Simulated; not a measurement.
# LiPb (Pm-3m): relaxation followed by a look at the electronic structure

Program: an electronic-structure code through its Python package. Level of theory: DFT LDA, plane waves, PAW. These are calculated values, not measurements.

## 1. The system

It takes space group Pm-3m (No. 221, cubic). The conventional cell has a = 3.522 Å, b = 3.522 Å, c = 3.522 Å, α = 90.00°, β = 90.00°, γ = 90.00°. Li (site symmetry m-3m) is surrounded by 8 Pb at 3.05 Å. Pb (site symmetry m-3m) is surrounded by 8 Li at 3.05 Å.

No structure file is read: the coordinates are typed or built in the script.

## 2. The code

Input file pipeline_lipb.py:

```python
"""Relax LiPb, then bands and states at the relaxed cell."""

import logging
import sys

import dft
import numpy as np
from pymatgen.core import Lattice, Structure
from pymatgen.io.ase import AseAtomsAdaptor

logging.basicConfig(stream=sys.stdout, format="%(levelname)s %(message)s")
log = logging.getLogger("lipb")
log.setLevel(logging.INFO)


def count_gap(report):
    # lowest empty less highest filled band, counting bands; zero where they overlap
    return max(report.get("gap_by_band_count_ev") or 0.0, 0.0)


def with_settings(crystal, spacing):
    return (
        crystal.calculation()
        .scf(tolerance=1e-09, max_iterations=80)
        .basis(470)
        .functional("lda")
        .occupations("cold", width=300 * dft.meV)
        .kpoints(spacing=spacing)
    )

pmg_structure = Structure(
    Lattice([(3.522, 0.0, 0.0), (0.0, 3.522, 0.0), (0.0, 0.0, 3.522)]),
    ["Li", "Pb"],
    [
        (0.5, 0.5, 0.5),
        (0.0, 0.0, 0.0),
    ],
)
xtal = dft.Crystal.from_ase(AseAtomsAdaptor.get_atoms(pmg_structure))

relaxed = with_settings(xtal, 0.3).relax(cell=True, force_tolerance=0.02, max_steps=40).checkpoint(write="relax.run", compress=False).run(threads=1, backend="cpu")
cell = np.asarray(relaxed.lattice.cell_ang)
print("relaxed edges (A):", np.linalg.norm(cell, axis=1).round(4), " volume:", round(abs(np.linalg.det(cell)), 3), "A^3")
for site in relaxed.lattice.sites:
    print(" ", site.symbol, np.round(site.position_frac, 4) + 0.0)

final = dft.Crystal.from_checkpoint("relax.run")
result = with_settings(final, 0.22).stress().band_table().density_of_states(energy_step=0.05).run(threads=1, backend="cpu")
data = result.report
dos = result.density_of_states()
log.info(f"pressure at the relaxed cell {np.trace(data['stress_gpa']) / 3:.3f} GPa, gap by band count {count_gap(data):.3f} eV")
if count_gap(data) == 0:
    print("states/eV at the Fermi level:", round(float(np.interp(dos.fermi_ev, dos.energies_ev, dos.spin_summed_g_bin_mean_per_ev)), 3))
```

## 3. The input behind the calls

The package turns the script's settings into the engine's input (first run):

```yaml
crystal:
  lattice:
    - [3.522, 0.0, 0.0]
    - [0.0, 3.522, 0.0]
    - [0.0, 0.0, 3.522]
  atoms:
    - { symbol: Li, position: [0.5, 0.5, 0.5] }
    - { symbol: Pb, position: [0.0, 0.0, 0.0] }
basis:
  ecutwfc: 470.0
kpoints:
  mp_grid:
    kspacing: 0.3
hamiltonian:
  xc: lda
scf:
  max_iter: 80
  convergence:
    dr2_threshold: 1.0e-09
  occupations:
    method: cold
    width: 0.3
relax:
  f_tol: 0.02
  max_steps: 40
  cell: {}
checkpoint:
  write: relax.run
  compress: false
```

## 4. The run

On the command line:

```sh
python pipeline_lipb.py
```

**Question.** How long does this script take on 1 thread of Arm Neoverse V1, shared host, and how much memory does it need?

About 7.1 s, with a peak of 0.44 GiB.
